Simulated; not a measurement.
# Rb2H: a trial structure relaxed

Aim: relax Rb2H from this start, Cu2Sb type (P4/nmm, No. 129), and see where it ends.

Program: an electronic-structure code. Level of theory: DFT PBE, scalar-relativistic, plane waves, PAW. These are calculated values, not measurements.

1 further run of the same task is left out (it didn't finish).

**1. Starting point**

The structure is tetragonal, space group P4/nmm (No. 129). The conventional cell has a = 4.746 Å, b = 4.746 Å, c = 7.241 Å, α = 90.00°, β = 90.00°, γ = 90.00°. Rb (site symmetry -4m2) has 8 Rb at 3.07 to 3.36 Å and 4 H at 3.22 Å as nearest neighbours. Around Rb (site symmetry 4mm) lie 4 Rb at 3.07 Å and 5 H at 3.11 to 3.36 Å. H (site symmetry 4mm) has 9 Rb at 3.11 to 3.36 Å as nearest neighbours.

Structure file:

```xyz
6
Lattice="4.7459 0.0000 0.0000 0.0000 4.7459 0.0000 0.0000 0.0000 7.2412" Properties=species:S:1:pos:R:3 pbc="T T T"
Rb    0.0000    0.0000    0.0000
Rb    2.3729    2.3729    0.0000
Rb    0.0000    2.3729    1.9551
Rb    2.3729    0.0000    5.2861
H     0.0000    2.3729    5.0689
H     2.3729    0.0000    2.1724
```

This is candidate A: Cu2Sb type (P4/nmm, No. 129).

**2. A first look at the start (candidate A)**

The input, input.yaml:

```yaml
crystal:
  lattice:
    - [4.7458522408, 0.0, 0.0]
    - [0.0, 4.7458522408, 0.0]
    - [0.0, 0.0, 7.2412289576]
  atoms:
    - { symbol: Rb, position: [0.0, 0.0, 0.0] }
    - { symbol: Rb, position: [0.5, 0.5, 0.0] }
    - { symbol: Rb, position: [0.0, 0.5, 0.27] }
    - { symbol: Rb, position: [0.5, 0.0, 0.73] }
    - { symbol: H, position: [0.0, 0.5, 0.7] }
    - { symbol: H, position: [0.5, 0.0, 0.3] }
basis:
  ecutwfc: 420
kpoints:
  mp_grid: { grid: [4, 4, 4] }
hamiltonian:
  xc: pbe
scf:
  occupations: { method: gaussian, width: 0.1 }
  lower_state_search: "off"
output:
  forces: true
  stress: true
  eigenvalues: true
```

On the command line:

```bash
> dft run input.yaml --threads 1 --pin off --max-ram 2560MiB --backend cpu --events-out ev --progress --plain --runs-dir out
```

Log, cut to the lines that bear on the results:

```text
Warning: RAYON_NUM_THREADS=1 ignored (pool sized by the plan → 1); use --threads N
[...]
Pseudopotentials: kind: paw
Pseudopotential: Rb, paw, valence charge 9, recommended cutoff 420 eV (normal), Rb.paw
Pseudopotential: H, paw, valence charge 1, recommended cutoff 420 eV (normal), H.paw
Functional definition: PBE
[...]
Crystal: 6 atoms, lattice volume = 163.095 Å³
Basis set: ecut = 420 eV, 3193 PW (Γ), exchange–correlation on 64×64×100 points (8 copies of the dense FFT grid, shifted against one another)
Bands: 25, of which v1, the nominal top of the filled ones, is band 19 counted from 1 (18 counted from 0)
Symmetry: 16 space group operations
Space group: P4/nmm (ITA 129), of the structure as read, at distance tolerance 5.5e-5 Å
[...]
SCF converged after 8 iterations
Free energy (F): -13095.419460 eV
[...]
E sigma→0 (E₀):  -13095.406236 eV
Entropy (-TS):   -0.026449 eV (-4.408 meV/atom)
Fermi energy:    7.501324 eV
[...]
--- Forces (eV/Å), atoms counted from 1 ---
  atom   1  Rb    -0.00000000     0.00000000     0.00000000
  atom   2  Rb    -0.00000000     0.00000000    -0.00000000
  atom   3  Rb     0.00000000     0.00000000     2.97180387
  atom   4  Rb     0.00000000     0.00000000    -2.97180387
  atom   5  H     -0.00000000     0.00000000     0.48039339
  atom   6  H      0.00000000     0.00000000    -0.48039339
[...]
--- Stress (GPa, compression-positive) ---
        7.419646       0.000000      -0.000000
        0.000000       7.419646      -0.000000
       -0.000000      -0.000000       7.664051
  P = ⅓ Tr σ = 7.5011 GPa (75.011 kbar)
--- Band table (eV; the first three rows and the last of 18) ---
[... band rows left out ...]
[...]
```

Wall time 9.4 s (1 thread of Arm Neoverse N1, shared host); peak memory 0.36 GiB.

From the probe: pressure 7.5 GPa, largest force 2.97 eV/Å, gap on this mesh none (metal). With stress or forces this large, a rough relaxation on a coarse mesh goes ahead of the careful one.

**3. Coarse relaxation (candidate A)**

Edit input.yaml of step 2 so:

```diff
@@ -25 +25,6 @@
   eigenvalues: true
+relax:
+  adjacent_minimum: "off"
+  f_tol: 0.04
+  max_steps: 70
+  cell: { stress_tol: 0.4 }
```

On the command line:

```bash
> dft run input.yaml --threads 1 --pin off --max-ram 2560MiB --backend cpu --events-out ev --progress --plain --runs-dir out
```

Log:

```text
Warning: RAYON_NUM_THREADS=1 ignored (pool sized by the plan → 1); use --threads N
Engine: dft, aarch64-unknown-linux-gnu
Pseudopotentials: kind: paw
Pseudopotential: Rb, paw, valence charge 9, recommended cutoff 420 eV (normal), Rb.paw
Pseudopotential: H, paw, valence charge 1, recommended cutoff 420 eV (normal), H.paw
Functional definition: PBE
  parameter kappa = 0.804
  parameter beta = 0.06672455060314922
  exchange = pbe_x(kappa = kappa, mu = beta*pi^2/3)
  correlation = pbe_c(beta = beta)
Crystal: 6 atoms, lattice volume = 163.095 Å³
Basis set: ecut = 420 eV, 3193 PW (Γ), exchange–correlation on 64×64×100 points (8 copies of the dense FFT grid, shifted against one another)
Bands: 25, of which v1, the nominal top of the filled ones, is band 19 counted from 1 (18 counted from 0)
Symmetry: 16 space group operations
Space group: P4/nmm (ITA 129), of the structure as read, at distance tolerance 5.5e-5 Å
k-points: 18 of 64
Non-local potential: Rb, projectors of the file, l = 0: 3, l = 1: 2, l = 2: 2
Non-local potential: H, projectors of the file, l = 0: 2, l = 1: 1
PAW form: soft (Blöchl's): semilocal exchange-correlation on the pseudo side does not see the compensation charge
PAW one-centre angular grid: Rb, 110 points (default); XC on 64 Gauss nodes
PAW one-centre angular grid: H, 110 points (default); XC on 64 Gauss nodes
Initial density: superposition of atomic densities (neutral atoms: chi_scale 0, normalization atom), corrected by the library's trained network
Initial wavefunctions: pseudopotential atomic-orbital guess
Functional: x = pbe(κ = 0.804, μ = 0.2195149727645171), c = pbe(β = 0.06672455060314922)
SCF iter   1: F=—  HF=-13095.486884 eV  |F-HF|=—  |Δ(HF+E_count)|=         —  Δρ=6.95e-3  dr2=2.36e-1  ethr=1.77e-3  ⟨swp⟩=10.1  Hψ=2886  notcnv=0
preconditioner: auto → Kerker (q_TF=auto, 2.140 Å⁻¹)  [metal: Δε(μ)=0.030 eV  Ē_g=3.589 eV  σ=0.100 eV  W_gap=0.17  n_scr=28 (ndim 8)  ℏωp=7.1 eV  f_vac=0.000  D(μ)=5.49/eV (n_scr^D=36)]
SCF iter   2: F=—  HF=-13095.444766 eV  |F-HF|=—  |Δ(HF+E_count)|=   4.21e-2  Δρ=3.88e-3  dr2=9.02e-2  ethr=6.20e-4  ⟨swp⟩=1.0  Hψ=594  notcnv=0  defer=1
SCF iter   3: F=—  HF=-13095.419962 eV  |F-HF|=—  |Δ(HF+E_count)|=   2.48e-2  Δρ=1.29e-3  dr2=5.26e-3  ethr=2.37e-4  ⟨swp⟩=2.0  Hψ=530  notcnv=0  defer=1
SCF iter   4: F=—  HF=-13095.419389 eV  |F-HF|=—  |Δ(HF+E_count)|=   5.73e-4  Δρ=2.60e-4  dr2=1.50e-4  ethr=1.38e-5  ⟨swp⟩=2.3  Hψ=562  notcnv=0  defer=1
SCF iter   5: F=—  HF=-13095.419455 eV  |F-HF|=—  |Δ(HF+E_count)|=   6.64e-5  Δρ=7.34e-5  dr2=1.53e-5  ethr=3.93e-7  ⟨swp⟩=2.6  Hψ=669  notcnv=0  defer=1
SCF iter   6: F=—  HF=-13095.419459 eV  |F-HF|=—  |Δ(HF+E_count)|=   3.82e-6  Δρ=2.58e-5  dr2=4.62e-6  ethr=4.02e-8  ⟨swp⟩=2.9  Hψ=728  notcnv=0  defer=14
SCF iter   7: F=—  HF=-13095.419460 eV  |F-HF|=—  |Δ(HF+E_count)|=   7.41e-7  Δρ=1.09e-5  dr2=9.74e-7  ethr=1.22e-8  ⟨swp⟩=2.0  Hψ=488  notcnv=0  defer=14
SCF iter   8: F=-13095.419460 eV  HF=-13095.419460 eV  |F-HF|=7.43e-9  |Δ(HF+E_count)|=   8.58e-8  Δρ=3.26e-6  dr2=3.44e-8  ethr=2.63e-10  ⟨swp⟩=9.9  Hψ=2636  notcnv=0
SCF 1 converged in 8 iterations: F = -13095.419460 eV  dr2 = 3.44e-8
relax step   1: F+E_penalty+E_count = -13095.41945986 eV  Δ(F+E_penalty+E_count) = +0.000e0 eV  max|allowed force component| = 2.972e0 eV/Å  Δτ_max = 0.0000 Å  P = +7.501 GPa  Ω = 163.095 Å³  (8 SCF iters, dr2 threshold 1.00e-7 eV, accepted)
Crystal: 6 atoms, lattice volume = 170.619 Å³
Basis set: ecut = 420 eV, 3293 PW (Γ), exchange–correlation on 64×64×100 points (8 copies of the dense FFT grid, shifted against one another)
Initial density: handed on by an earlier stage of this run
Initial wavefunctions: those handed on with the density
iter 1 solved again at ethr=2.84e-4 eV; its pass at ethr=3.10e-3 eV (dr2=1.08e-1 eV) is discarded
SCF iter   1: F=—  HF=-13096.779039 eV  |F-HF|=—  |Δ(HF+E_count)|=         —  Δρ=3.84e-3  dr2=1.05e-1  ethr=2.84e-4  ⟨swp⟩=1.0  Hψ=2719  notcnv=0
preconditioner: auto → Kerker (q_TF=auto, 2.124 Å⁻¹)  [metal: Δε(μ)=0.095 eV  Ē_g=12.985 eV  σ=0.100 eV  W_gap=0.42  n_scr=28 (ndim 8)  ℏωp=15.6 eV  f_vac=0.000  D(μ)=4.63/eV (n_scr^D=36)]
SCF iter   2: F=—  HF=-13096.766302 eV  |F-HF|=—  |Δ(HF+E_count)|=   1.27e-2  Δρ=2.30e-3  dr2=5.08e-2  ethr=2.77e-4  ⟨swp⟩=1.0  Hψ=450  notcnv=0
SCF iter   3: F=—  HF=-13096.755066 eV  |F-HF|=—  |Δ(HF+E_count)|=   1.12e-2  Δρ=5.41e-4  dr2=1.30e-3  ethr=1.34e-4  ⟨swp⟩=2.0  Hψ=485  notcnv=0
SCF iter   4: F=—  HF=-13096.754944 eV  |F-HF|=—  |Δ(HF+E_count)|=   1.22e-4  Δρ=1.97e-4  dr2=1.62e-4  ethr=3.43e-6  ⟨swp⟩=2.8  Hψ=664  notcnv=0
SCF iter   5: F=—  HF=-13096.754917 eV  |F-HF|=—  |Δ(HF+E_count)|=   2.65e-5  Δρ=4.76e-5  dr2=6.90e-6  ethr=4.27e-7  ⟨swp⟩=2.2  Hψ=541  notcnv=0
SCF iter   6: F=—  HF=-13096.754918 eV  |F-HF|=—  |Δ(HF+E_count)|=   1.14e-6  Δρ=1.44e-5  dr2=6.60e-7  ethr=1.81e-8  ⟨swp⟩=2.8  Hψ=761  notcnv=0
SCF iter   7: F=-13096.754919 eV  HF=-13096.754919 eV  |F-HF|=5.47e-8  |Δ(HF+E_count)|=   4.07e-7  Δρ=5.28e-6  dr2=1.19e-7  ethr=1.58e-9  ⟨swp⟩=7.3  Hψ=2227  notcnv=0
SCF 2 converged in 7 iterations: F = -13096.754919 eV  dr2 = 1.19e-7
relax step   2: F+E_penalty+E_count = -13096.75491878 eV  Δ(F+E_penalty+E_count) = -1.335e0 eV  max|allowed force component| = 2.138e0 eV/Å  Δτ_max = 0.1950 Å  P = +5.700 GPa  Ω = 170.619 Å³  energy of the carried Pulay correction = -9.368e-4 eV  (7 SCF iters, dr2 threshold 6.00e-7 eV, accepted)
Crystal: 6 atoms, lattice volume = 180.539 Å³
Basis set: ecut = 420 eV, 3501 PW (Γ), exchange–correlation on 64×64×100 points (8 copies of the dense FFT grid, shifted against one another)
iter 1 solved again at ethr=1.71e-4 eV; its pass at ethr=3.10e-3 eV (dr2=6.50e-2 eV) is discarded
SCF iter   1: F=—  HF=-13097.826300 eV  |F-HF|=—  |Δ(HF+E_count)|=         —  Δρ=3.65e-3  dr2=6.44e-2  ethr=1.71e-4  ⟨swp⟩=1.1  Hψ=2699  notcnv=0
preconditioner: auto → Kerker (q_TF=auto, 2.104 Å⁻¹)  [metal: Δε(μ)=0.066 eV  Ē_g=12.889 eV  σ=0.100 eV  W_gap=0.34  n_scr=28 (ndim 8)  ℏωp=15.1 eV  f_vac=0.000  D(μ)=5.64/eV (n_scr^D=36)]
SCF iter   2: F=—  HF=-13097.817910 eV  |F-HF|=—  |Δ(HF+E_count)|=   8.39e-3  Δρ=2.15e-3  dr2=2.92e-2  ethr=1.69e-4  ⟨swp⟩=1.0  Hψ=450  notcnv=0
SCF iter   3: F=—  HF=-13097.811774 eV  |F-HF|=—  |Δ(HF+E_count)|=   6.14e-3  Δρ=5.05e-4  dr2=8.93e-4  ethr=7.68e-5  ⟨swp⟩=2.8  Hψ=697  notcnv=0
SCF iter   4: F=—  HF=-13097.811745 eV  |F-HF|=—  |Δ(HF+E_count)|=   2.91e-5  Δρ=1.54e-4  dr2=1.03e-4  ethr=2.35e-6  ⟨swp⟩=2.2  Hψ=549  notcnv=0
SCF iter   5: F=—  HF=-13097.811712 eV  |F-HF|=—  |Δ(HF+E_count)|=   3.27e-5  Δρ=5.67e-5  dr2=2.12e-5  ethr=2.72e-7  ⟨swp⟩=2.3  Hψ=671  notcnv=0
SCF iter   6: F=—  HF=-13097.811714 eV  |F-HF|=—  |Δ(HF+E_count)|=   1.55e-6  Δρ=1.65e-5  dr2=2.10e-6  ethr=5.57e-8  ⟨swp⟩=2.3  Hψ=593  notcnv=0
SCF iter   7: F=-13097.811714 eV  HF=-13097.811714 eV  |F-HF|=6.58e-8  |Δ(HF+E_count)|=   4.03e-8  Δρ=6.46e-6  dr2=2.80e-7  ethr=1.58e-9  ⟨swp⟩=7.4  Hψ=2290  notcnv=0
SCF 3 converged in 7 iterations: F = -13097.811714 eV  dr2 = 2.80e-7
relax step   3: F+E_penalty+E_count = -13097.81171359 eV  Δ(F+E_penalty+E_count) = -1.057e0 eV  max|allowed force component| = 1.467e0 eV/Å  Δτ_max = 0.1947 Å  P = +4.499 GPa  Ω = 180.539 Å³  energy of the carried Pulay correction = -2.109e-3 eV  (7 SCF iters, dr2 threshold 6.00e-7 eV, accepted)
[... from here on, the SCF cycles and remarks between the steps are left out ...]
relax step   4: F+E_penalty+E_count = -13098.64119220 eV  Δ(F+E_penalty+E_count) = -8.295e-1 eV  max|allowed force component| = 8.355e-1 eV/Å  Δτ_max = 0.1960 Å  P = +3.250 GPa  Ω = 194.318 Å³  energy of the carried Pulay correction = -3.631e-3 eV  (7 SCF iters, dr2 threshold 6.00e-7 eV, accepted)
relax step   5: F+E_penalty+E_count = -13099.22156495 eV  Δ(F+E_penalty+E_count) = -5.804e-1 eV  max|allowed force component| = 3.185e-1 eV/Å  Δτ_max = 0.1851 Å  P = +1.973 GPa  Ω = 215.031 Å³  energy of the carried Pulay correction = -5.712e-3 eV  (8 SCF iters, dr2 threshold 6.00e-7 eV, accepted)
relax step   6: F+E_penalty+E_count = -13099.49441487 eV  Δ(F+E_penalty+E_count) = -2.728e-1 eV  max|allowed force component| = 9.544e-2 eV/Å  Δτ_max = 0.1127 Å  P = +0.921 GPa  Ω = 239.882 Å³  energy of the carried Pulay correction = -7.932e-3 eV  (7 SCF iters, dr2 threshold 6.00e-7 eV, accepted)
relax step   7: F+E_penalty+E_count = -13099.59863274 eV  Δ(F+E_penalty+E_count) = -1.042e-1 eV  max|allowed force component| = 4.977e-2 eV/Å  Δτ_max = 0.0717 Å  P = +0.324 GPa  Ω = 266.171 Å³  energy of the carried Pulay correction = -1.001e-2 eV  (7 SCF iters, dr2 threshold 6.00e-7 eV, accepted)
relax step   8: F+E_penalty+E_count = -13099.64882621 eV  Δ(F+E_penalty+E_count) = -5.019e-2 eV  max|allowed force component| = 1.675e-1 eV/Å  Δτ_max = 0.1527 Å  P = +0.138 GPa  Ω = 289.990 Å³  energy of the carried Pulay correction = -1.169e-2 eV  (8 SCF iters, dr2 threshold 5.25e-7 eV, accepted)
relax step   9: F+E_penalty+E_count = -13099.67943279 eV  Δ(F+E_penalty+E_count) = -3.061e-2 eV  max|allowed force component| = 9.953e-2 eV/Å  Δτ_max = 0.1994 Å  P = -0.128 GPa  Ω = 319.065 Å³  energy of the carried Pulay correction = -1.353e-2 eV  (7 SCF iters, dr2 threshold 6.00e-7 eV, accepted)
relax step  10: F+E_penalty+E_count = -13099.70353506 eV  Δ(F+E_penalty+E_count) = -2.410e-2 eV  max|allowed force component| = 6.071e-2 eV/Å  Δτ_max = 0.0621 Å  P = -0.001 GPa  Ω = 310.358 Å³  energy of the carried Pulay correction = -1.300e-2 eV  (7 SCF iters, dr2 threshold 6.00e-7 eV, accepted)
relax step  11: F+E_penalty+E_count = -13099.71184394 eV  Δ(F+E_penalty+E_count) = -8.309e-3 eV  max|allowed force component| = 1.207e-1 eV/Å  Δτ_max = 0.0531 Å  P = -0.011 GPa  Ω = 300.164 Å³  energy of the carried Pulay correction = -1.236e-2 eV  (7 SCF iters, dr2 threshold 2.30e-7 eV, accepted)
relax step  12: F+E_penalty+E_count = -13099.71730274 eV  Δ(F+E_penalty+E_count) = -5.459e-3 eV  max|allowed force component| = 7.461e-2 eV/Å  Δτ_max = 0.0737 Å  P = +0.081 GPa  Ω = 301.154 Å³  energy of the carried Pulay correction = -1.243e-2 eV  (6 SCF iters, dr2 threshold 6.00e-7 eV, accepted)
relax step  13: F+E_penalty+E_count = -13099.72212260 eV  Δ(F+E_penalty+E_count) = -4.820e-3 eV  max|allowed force component| = 1.819e-2 eV/Å  Δτ_max = 0.0270 Å  P = -0.011 GPa  Ω = 305.177 Å³  energy of the carried Pulay correction = -1.268e-2 eV  (6 SCF iters, dr2 threshold 3.48e-7 eV, accepted)
Basis set: ecut = 420 eV, 5933 PW (Γ), exchange–correlation on 80×80×144 points (8 copies of the dense FFT grid, shifted against one another)
Initial wavefunctions: pseudopotential atomic-orbital guess (no wavefunctions were taken with the density)
iter 1 solved again at ethr=3.06e-6 eV; its pass at ethr=3.10e-3 eV (dr2=1.16e-3 eV) is discarded
SCF iter   1: F=—  HF=-13099.784743 eV  |F-HF|=—  |Δ(HF+E_count)|=         —  Δρ=1.29e-3  dr2=1.00e-3  ethr=3.06e-6  ⟨swp⟩=3.3  Hψ=3463  notcnv=0
preconditioner: auto → LDOS  [metal: Δε(μ)=0.093 eV  Ē_g=3.182 eV  σ=0.100 eV  W_gap=0.47  n_scr=36 (ndim 8)  ℏωp=5.2 eV  f_vac=0.036  D(μ)=4.15/eV (n_scr^D=16)  β→1.0]
SCF iter   2: F=—  HF=-13099.796463 eV  |F-HF|=—  |Δ(HF+E_count)|=   1.17e-2  Δρ=1.24e-4  dr2=6.58e-5  ethr=2.64e-6  ⟨swp⟩=2.0  Hψ=505  notcnv=0
SCF iter   3: F=—  HF=-13099.796462 eV  |F-HF|=—  |Δ(HF+E_count)|=   9.59e-7  Δρ=2.90e-5  dr2=1.23e-6  ethr=1.73e-7  ⟨swp⟩=2.2  Hψ=549  notcnv=0
SCF iter   4: F=—  HF=-13099.796442 eV  |F-HF|=—  |Δ(HF+E_count)|=   2.00e-5  Δρ=7.34e-6  dr2=3.91e-7  ethr=3.23e-9  ⟨swp⟩=2.0  Hψ=734  notcnv=0
SCF iter   5: F=—  HF=-13099.796442 eV  |F-HF|=—  |Δ(HF+E_count)|=   6.38e-8  Δρ=1.76e-6  dr2=7.08e-8  ethr=1.03e-9  ⟨swp⟩=2.0  Hψ=581  notcnv=0
SCF iter   6: F=—  HF=-13099.796442 eV  |F-HF|=—  |Δ(HF+E_count)|=   7.40e-9  Δρ=8.50e-7  dr2=7.07e-9  ethr=1.86e-10  ⟨swp⟩=2.0  Hψ=505  notcnv=0
SCF iter   7: F=-13099.796442 eV  HF=-13099.796442 eV  |F-HF|=9.09e-11  |Δ(HF+E_count)|=  4.26e-10  Δρ=2.88e-7  dr2=5.67e-10  ethr=1.01e-11  ⟨swp⟩=6.8  Hψ=1970  notcnv=0
SCF 14 converged in 7 iterations: F = -13099.796442 eV  dr2 = 5.67e-10
relax step  14: F+E_penalty+E_count = -13099.79644240 eV  Δ(F+E_penalty+E_count) = -7.432e-2 eV  max|allowed force component| = 1.559e-2 eV/Å  Δτ_max = 0.0000 Å  P = +0.159 GPa  Ω = 305.177 Å³  stress off target by 2.97e-1 GPa  SCF on the basis re-selected at this cell (its energy is not comparable with the rows above)  (7 SCF iters)
basis re-selected at this cell: Δ(F+E_penalty+E_count) = -7.432e-2 eV, ΔP = +0.170 GPa vs the last step (what re-selecting the basis moved, of the pressure what is left beyond the Pulay correction that the steps carried, after the strain that the cell walked since its last selection, with what the two solves' SCF thresholds leave and, on support functions, any second-order correction that the steps lacked; it is no measure of the basis error at this ecutwfc). The dense FFT grid was sized anew with the basis: this SCF ran on 40×40×72 points, the steps before it on 32×32×50, so part of this shift can come from that change (see relax.cell in the input reference). This SCF's stress stands 2.97e-1 GPa from its target on what of the cell is left free (relax.cell.stress_tol is 4.00e-1 GPa) and its largest allowed force component is 1.56e-2 eV/Å (relax.f_tol is 4.00e-2 eV/Å): within both
SCF converged after 7 iterations
Free energy (F): -13099.796442 eV
Harris-Foulkes:  -13099.796442 eV  (|F-HF|=9.09e-11)
Internal energy: -13099.775679 eV  (E = F + TS)
E sigma→0 (E₀):  -13099.786061 eV
Entropy (-TS):   -0.020763 eV (-3.460 meV/atom)
Fermi energy:    2.719233 eV
--- Per-component energies (eV) ---
  E_band       = -452.072518
  E_kinetic    = 789.830023
  E_local      = -2721.124763  (includes V_loc(G=0)·N_el)
  E_nonlocal   = 696.889552
  E_hartree    = 748.359911
  E_xc         = -536.291113
  E_vxc        = -565.498704  (∫ρ·V_xc dr)
  E_paw        = -10472.902497  (= ΣΔE_a)
  E_vpaw       = -148.886825  (= ΣTr[D̂ρ^β])
  E_aug_tail   = -0.002050  (compensation charges beyond the density's cutoff)
  E_ewald      = -1604.534742
  E_smearing   = -0.020763  (= −TS)
  E_closure    = 0.000000  (closes the sum)
  Σ components = -13099.796442   (vs F -13099.796442, Δ=0.00e0)
--- Forces (eV/Å), atoms counted from 1 ---
  atom   1  Rb     0.00000000     0.00000000     0.00000000
  atom   2  Rb    -0.00000000    -0.00000000    -0.00000000
  atom   3  Rb    -0.00000000     0.00000000     0.01559069
  atom   4  Rb     0.00000000     0.00000000    -0.01559069
  atom   5  H     -0.00000000    -0.00000000    -0.00412326
  atom   6  H      0.00000000     0.00000000     0.00412326
  max |Σ_I F_I| component: 2.86e-17 eV/Å
--- Stress (GPa, compression-positive) ---
        0.090497      -0.000000      -0.000000
       -0.000000       0.090497       0.000000
       -0.000000       0.000000       0.296824
  P = ⅓ Tr σ = 0.1593 GPa (1.593 kbar)
--- Band table (eV; the first three rows and the last of 18) ---
  k-point 0: bands = ["-26.4244", "-26.3664", "-26.1046", "-26.0960", "-10.6970", "-10.6970", "-10.5505", "-10.4300", "-10.3176", "-10.3176", "-10.2536", "-10.2536", "-10.1858", "-10.1858", "-10.1501", "-10.0980", "-0.2328", "0.6012", "1.7061", "3.1284", "4.2461", "4.2964", "4.4959", "4.9823", "4.9823"]
  k-point 1: bands = ["-26.4244", "-26.3664", "-26.1047", "-26.0959", "-10.6970", "-10.6970", "-10.5502", "-10.4300", "-10.3182", "-10.3182", "-10.2531", "-10.2531", "-10.1858", "-10.1858", "-10.1450", "-10.1036", "-0.1409", "0.4979", "1.6159", "3.1854", "4.2944", "4.4555", "4.5898", "5.0362", "5.0362"]
  k-point 2: bands = ["-26.4244", "-26.3664", "-26.1047", "-26.0959", "-10.6969", "-10.6969", "-10.5500", "-10.4300", "-10.3187", "-10.3187", "-10.2527", "-10.2527", "-10.1858", "-10.1858", "-10.1380", "-10.1111", "0.0089", "0.3294", "1.5518", "3.1897", "4.4797", "4.7288", "4.7481", "4.8823", "5.1042"]
  k-point 17: bands = ["-26.3949", "-26.3949", "-26.0998", "-26.0998", "-10.7685", "-10.7685", "-10.4903", "-10.4903", "-10.2752", "-10.2752", "-10.2717", "-10.2717", "-10.1888", "-10.1888", "-10.1238", "-10.1238", "0.6168", "0.6168", "3.2748", "3.2748", "3.5537", "3.5537", "4.3001", "4.3001", "4.9350"]
--- Relaxed structure (13 steps of the walk, 13 accepted, 1 SCFs on fresh bases) ---
  F+E_penalty+E_count = -13099.79644240 eV   max|allowed force component| = 1.559e-2 eV/Å   (the final SCF, on the basis selected at the relaxed cell)
  cell:  # Å, volume = 305.1775 Å³
    - [5.613440483249957, 1.9227112594340397e-33, 7.684932040151959e-34]
    - [5.843774471064288e-34, 5.613440483249957, 1.35924527814523e-34]
    - [1.3001913872054798e-33, 7.976687017487048e-35, 9.6848798904615]
  atoms:
    - { symbol: Rb, position: [-1.5761473203581685e-33, 1.2655245391265957e-35, -6.388320679207849e-19] }
    - { symbol: Rb, position: [0.5000000000000001, 0.5000000000000001, -6.388320679207869e-19] }
    - { symbol: Rb, position: [3.4176593988706436e-33, 0.5000000000000001, 0.3796536477101448] }
    - { symbol: Rb, position: [0.5000000000000001, -2.2853418086524093e-35, 0.6203463522898551] }
    - { symbol: H, position: [-9.66021980486034e-34, 0.5000000000000001, 0.6582888732153122] }
    - { symbol: H, position: [0.5000000000000001, 1.0277433104806822e-35, 0.34171112678468757] }
```

Run time: 2.3 min. Hardware: 1 thread of Arm Neoverse N1, shared host; peak memory 0.48 GiB.

Relaxation path:

| step | energy from step 1 (eV/cell) | largest force component (eV/Å) | pressure (GPa) | volume (Å³) |
| --- | --- | --- | --- | --- |
| 1 | 0.0000 | 2.9718 | 7.50 | 163.10 |
| 2 | -1.3355 | 2.1379 | 5.70 | 170.62 |
| 3 | -2.3923 | 1.4665 | 4.50 | 180.54 |
| 4 | -3.2217 | 0.8355 | 3.25 | 194.32 |
| 5 | -3.8021 | 0.3185 | 1.97 | 215.03 |
| 6 | -4.0750 | 0.0954 | 0.92 | 239.88 |
| 7 | -4.1792 | 0.0498 | 0.32 | 266.17 |
| 8 | -4.2294 | 0.1675 | 0.14 | 289.99 |
| 9 | -4.2600 | 0.0995 | -0.13 | 319.07 |
| 10 | -4.2841 | 0.0607 | 0.00 | 310.36 |
| 11 | -4.2924 | 0.1207 | -0.01 | 300.16 |
| 12 | -4.2978 | 0.0746 | 0.08 | 301.15 |
| 13 | -4.3027 | 0.0182 | -0.01 | 305.18 |
| 14 | -4.3770 | 0.0156 | 0.16 | 305.18 |

Step 1 is the start. Step 14 repeats the geometry before it on a plane-wave basis chosen anew for that cell, so its energy need not be comparable with the rows above.

|  | before | after | change |
| --- | --- | --- | --- |
| a (Å) | 4.746 | 5.613 | +18.3 % |
| b (Å) | 4.746 | 5.613 | +18.3 % |
| c (Å) | 7.241 | 9.685 | +33.7 % |
| volume (Å³/atom) | 27.18 | 50.86 | +87.1 % |
| shortest distance (Å) | 3.075 | 2.699 | -12.2 % |
| space group (0.01 Å) | P4/nmm | P4/nmm | same |

Forces and stress were held to the start's 16 operations: a distortion of lower symmetry was not tested.

(Continued in part 2 of 3.)
